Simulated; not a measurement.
# BClF2: molecular dynamics, part 2 of 2

Purpose: to follow the molecule's vibrations and see whether its bonds hold. The start is relaxed first. Runs: 250 steps of 2 fs under a Langevin thermostat at 700 K; 250 steps of 1 fs under a Nosé-Hoover thermostat at 400 K. SMILES of the start: FB(F)Cl.

RHF/def2-SVP. Earlier steps stand in the parts before.

## (7) Run 2

250 steps of 1 fs under a Nosé-Hoover thermostat at 400 K, from the relaxed start.

Input file input.yaml:

```yaml
crystal:
  periodic: [false, false, false]
  atoms:
    - { symbol: B, position_ang: [0.0, -2.0e-06, 0.026887] }
    - { symbol: Cl, position_ang: [0.0, 0.0, 1.774945] }
    - { symbol: F, position_ang: [1.118723, 1.0e-06, -0.630916] }
    - { symbol: F, position_ang: [-1.118723, 1.0e-06, -0.630916] }
basis:
  gaussian: { orbitals: def2-SVP }
hamiltonian:
  xc: hf
md:
  timestep: 1.0
  n_steps: 250
  ensemble: nvt_nose_hoover
  temperature: 400.0
  initial_velocities: maxwell_boltzmann
  seed: 532231
  nose_hoover: { tau: 50.0, chain_length: 1 }
```

The run is started by

```
dft run input.yaml --threads 1 --pin off --max-ram 2048MiB --backend cpu --events-out ev --progress --plain --runs-dir out
```

The log of the run, shortened:

```text
Warning: RAYON_NUM_THREADS=1 ignored (pool sized by the plan → 1); use --threads N
[...]
Functional definition: HF
[...]
614 factors; integrals over basis functions are off by at most 4.8e-4 eV
[...]
mean field -18582.91201534 eV, -682.9094206137 hartree, gradient 4.6e-5 eV, S^2 0.000000; 0 other end points of the search recorded, 0 dependent functions left out
[...]
reference -18582.91201534 eV, -682.9094206137 hartree; 20, 20 occupied and 40, 40 virtual orbitals, 614 factors
md step     0: t =     0.00 fs  T =   400.0 K  F+E_penalty+E_count = -18582.91201534 eV  E_kin = 0.103408 eV  conserved = -18582.80860734 eV  (36 SCF iters)
[...]
md step    19: t =    19.00 fs  T =    32.9 K  F+E_penalty+E_count = -18582.81563577 eV  E_kin = 0.008517 eV  conserved = -18582.80834284 eV  (57 SCF iters)
[...]
md step    38: t =    38.00 fs  T =   335.0 K  F+E_penalty+E_count = -18582.88494330 eV  E_kin = 0.086596 eV  conserved = -18582.80855067 eV  (36 SCF iters)
[...]
md step    57: t =    57.00 fs  T =   251.4 K  F+E_penalty+E_count = -18582.83020438 eV  E_kin = 0.065001 eV  conserved = -18582.80832030 eV  (37 SCF iters)
[...]
md step    74: t =    74.00 fs  T =   160.3 K  F+E_penalty+E_count = -18582.79773900 eV  E_kin = 0.041429 eV  conserved = -18582.80843463 eV  (36 SCF iters)
md step    75: t =    75.00 fs  T =   200.3 K  F+E_penalty+E_count = -18582.80684804 eV  E_kin = 0.051773 eV  conserved = -18582.80846894 eV  (35 SCF iters)
```

## (8) More of the same log: dynamics from the start

Output, continued, shortened:

```text
md step    76: t =    76.00 fs  T =   236.9 K  F+E_penalty+E_count = -18582.81476062 eV  E_kin = 0.061243 eV  conserved = -18582.80847430 eV  (35 SCF iters)
[...]
md step   100: t =   100.00 fs  T =   613.2 K  F+E_penalty+E_count = -18582.82308005 eV  E_kin = 0.158515 eV  conserved = -18582.80846590 eV  (36 SCF iters)
[...]
md step   124: t =   124.00 fs  T =   576.9 K  F+E_penalty+E_count = -18582.77983691 eV  E_kin = 0.149152 eV  conserved = -18582.80833481 eV  (35 SCF iters)
[...]
md step   148: t =   148.00 fs  T =   557.2 K  F+E_penalty+E_count = -18582.69750637 eV  E_kin = 0.144039 eV  conserved = -18582.80812900 eV  (57 SCF iters)
[...]
md step   170: t =   170.00 fs  T =   728.3 K  F+E_penalty+E_count = -18582.73765065 eV  E_kin = 0.188272 eV  conserved = -18582.80792028 eV  (36 SCF iters)
md step   171: t =   171.00 fs  T =   822.9 K  F+E_penalty+E_count = -18582.76174370 eV  E_kin = 0.212734 eV  conserved = -18582.80798270 eV  (36 SCF iters)
```

## (9) More of the same log: dynamics from the start

Output, continued, shortened:

```text
md step   172: t =   172.00 fs  T =   925.9 K  F+E_penalty+E_count = -18582.78818469 eV  E_kin = 0.239361 eV  conserved = -18582.80809200 eV  (35 SCF iters)
[...]
md step   191: t =   191.00 fs  T =   501.6 K  F+E_penalty+E_count = -18582.74322571 eV  E_kin = 0.129665 eV  conserved = -18582.80814355 eV  (37 SCF iters)
[...]
md step   210: t =   210.00 fs  T =   359.2 K  F+E_penalty+E_count = -18582.73039607 eV  E_kin = 0.092869 eV  conserved = -18582.80814407 eV  (36 SCF iters)
[...]
md step   229: t =   229.00 fs  T =   703.1 K  F+E_penalty+E_count = -18582.89227297 eV  E_kin = 0.181765 eV  conserved = -18582.80843875 eV  (35 SCF iters)
[...]
md step   248: t =   248.00 fs  T =    73.4 K  F+E_penalty+E_count = -18582.76605503 eV  E_kin = 0.018966 eV  conserved = -18582.80828069 eV  (36 SCF iters)
md step   249: t =   249.00 fs  T =    99.3 K  F+E_penalty+E_count = -18582.77330733 eV  E_kin = 0.025673 eV  conserved = -18582.80832684 eV  (37 SCF iters)
[...]
md step   250: t =   250.00 fs  T =   126.3 K  F+E_penalty+E_count = -18582.78095735 eV  E_kin = 0.032648 eV  conserved = -18582.80836685 eV  (57 SCF iters)
Total energy: -18582.78095735 eV, -682.9046043213 hartree
Atom 0 at     0.075640     0.023941     0.030374 Å, force    -0.525518    -0.403732    -0.274046 eV/Å
Atom 1 at    -0.052772    -0.002118     1.777235 Å, force     0.909547     0.108388     0.071811 eV/Å
Atom 2 at     1.144145    -0.005107    -0.724691 Å, force    -0.357484     0.154620     0.948874 eV/Å
Atom 3 at    -1.088714    -0.004562    -0.543397 Å, force    -0.026545     0.140725    -0.746638 eV/Å
Dipole moment:     0.053256     0.026869     0.043352 e Å
```

Run time: 78 s. Hardware: 1 thread of Intel Xeon 6975P-C (Granite Rapids), shared host; peak memory 0.11 GiB.

## (10) The trajectory

One step in 13; energies are changes from step 0:

```
time (fs)  T (K)  potential energy change (meV/atom)  conserved energy change (meV/atom)
      0.0    400                                 0.0                                0.00
     13.0    170                                15.0                                0.02
     26.0     74                                21.6                                0.03
     39.0    355                                 5.8                                0.02
     52.0    427                                 7.2                                0.02
     65.0     65                                34.0                                0.06
     78.0    299                                21.3                                0.05
     91.0    728                                 6.2                                0.06
    104.0    381                                39.8                                0.10
    117.0    100                                60.6                                0.14
    130.0   1003                                13.2                                0.10
    143.0    856                                34.1                                0.15
    156.0    128                                81.3                                0.19
    169.0    646                                48.8                                0.17
    182.0   1189                                 8.4                                0.11
    195.0    203                                59.5                                0.17
    208.0    268                                52.1                                0.14
    221.0    745                                12.5                                0.09
    234.0    422                                17.9                                0.07
    247.0     51                                38.0                                0.09
    250.0    126                                32.8                                0.06
```

time (fs), T (K) and a bar:
```
      0.0        400 ##########
     11.0        215 #####
     22.0         37 
     33.0        175 ####
     43.0        404 ##########
     54.0        359 #########
     65.0         65 #
     76.0        237 #####
     87.0        687 ##################
     98.0        665 #################
    109.0        134 ###
    120.0        214 #####
    130.0       1003 ###########################
    141.0       1028 ###########################
    152.0        350 #########
    163.0        316 ########
    174.0       1127 ##############################
    185.0       1031 ###########################
    196.0        169 ####
    207.0        235 #####
    217.0        638 #################
    228.0        753 ####################
    239.0        183 ####
    250.0        126 ##
```

Maxima of the velocity power spectrum (cm⁻¹, relative height; resolution about 270 cm⁻¹): 370 (100).

## (11) Positions and forces

Extended XYZ, with forces in eV/Å:

```xyz
4
time_fs=31.0 T=123 dE=0.0755
B    -0.054    0.014    0.014    0.355   -0.224    0.979
Cl    0.037   -0.001    1.778   -0.664    0.067   -0.245
F     1.091   -0.002   -0.565    0.696    0.076   -0.931
F    -1.130   -0.003   -0.695   -0.387    0.081    0.197
4
time_fs=62.0 T=138 dE=0.1154
B     0.069   -0.026    0.021   -0.485    0.441    0.259
Cl   -0.048    0.002    1.776    0.858   -0.122   -0.083
F     1.144    0.007   -0.716   -0.230   -0.167    0.689
F    -1.094    0.004   -0.545   -0.142   -0.152   -0.865
4
time_fs=94.0 T=697 dE=0.0459
B    -0.029    0.031    0.045    0.336   -0.550   -1.321
Cl    0.019   -0.003    1.778   -0.323    0.135    0.224
F     1.114   -0.006   -0.606   -0.667    0.206    0.269
F    -1.132   -0.006   -0.672    0.654    0.209    0.827
4
time_fs=125.0 T=676 dE=0.1109
B    -0.066   -0.016    0.039    0.097    0.271   -0.434
Cl    0.047    0.001    1.776   -0.810   -0.072    0.308
F     1.080    0.003   -0.552    0.574   -0.092   -0.792
F    -1.131    0.005   -0.719    0.140   -0.106    0.918
4
time_fs=156.0 T=128 dE=0.3253
B     0.107   -0.014   -0.003   -0.135    0.219    1.579
Cl   -0.079    0.001    1.777    1.456   -0.067   -0.285
F     1.158    0.005   -0.766   -0.174   -0.086    0.761
F    -1.072    0.001   -0.483   -1.147   -0.067   -2.055
4
time_fs=188.0 T=799 dE=0.1035
B    -0.054    0.043    0.018    0.014   -0.731    0.268
Cl    0.040   -0.004    1.789   -0.705    0.202   -0.578
F     1.098   -0.005   -0.568    0.125    0.247   -0.601
F    -1.141   -0.012   -0.715    0.566    0.283    0.911
4
time_fs=219.0 T=685 dE=0.0732
B    -0.040   -0.044    0.054    0.432    0.747   -1.470
Cl    0.025    0.003    1.767   -0.447   -0.183    0.859
F     1.099    0.010   -0.585   -0.130   -0.279   -0.083
F    -1.123    0.009   -0.678    0.145   -0.285    0.694
4
time_fs=250.0 T=126 dE=0.1311
B     0.076    0.024    0.030   -0.525   -0.404   -0.274
Cl   -0.053   -0.002    1.777    0.909    0.108    0.072
F     1.144   -0.005   -0.725   -0.357    0.155    0.949
F    -1.089   -0.005   -0.543   -0.026    0.141   -0.747
```

On run 2: Against a set 400 K the second half averages 589 K with a spread of 380 K. The conserved energy strays from its start by at most 0.20 meV/atom, 0.7 % of the mean kinetic energy, so a step of 1 fs is short enough over this time. The bonding pattern survives the run.

## (12) Summary of results

The summary covers parts 1 to 2.

| quantity | value |
| --- | --- |
| relaxation of the start | 3 moves, 0.185 eV lower |
| run 1: length | 250 steps of 2 fs |
| run 1: temperature, first and last step | 525 and 328 K |
| run 1: temperature, second half | mean 501 K, from 285 to 853 K |
| run 1: potential energy, second half | +39 meV/atom from this run's first step |
| run 1: bonds formed or broken | 0 |
| run 2: length | 250 steps of 1 fs |
| run 2: temperature, first and last step | 400 and 126 K |
| run 2: temperature, second half | mean 589 K, from 28 to 1309 K |
| run 2: potential energy, second half | +35 meV/atom from this run's first step |
| run 2: largest change of the conserved energy | 0.20 meV/atom |
| run 2: bonds formed or broken | 0 |

In words: Mean temperatures of the second halves: 501 K, 589 K. No bond formed or broke in any run. Averages from a run of 250 fs with 4 atoms are rough.
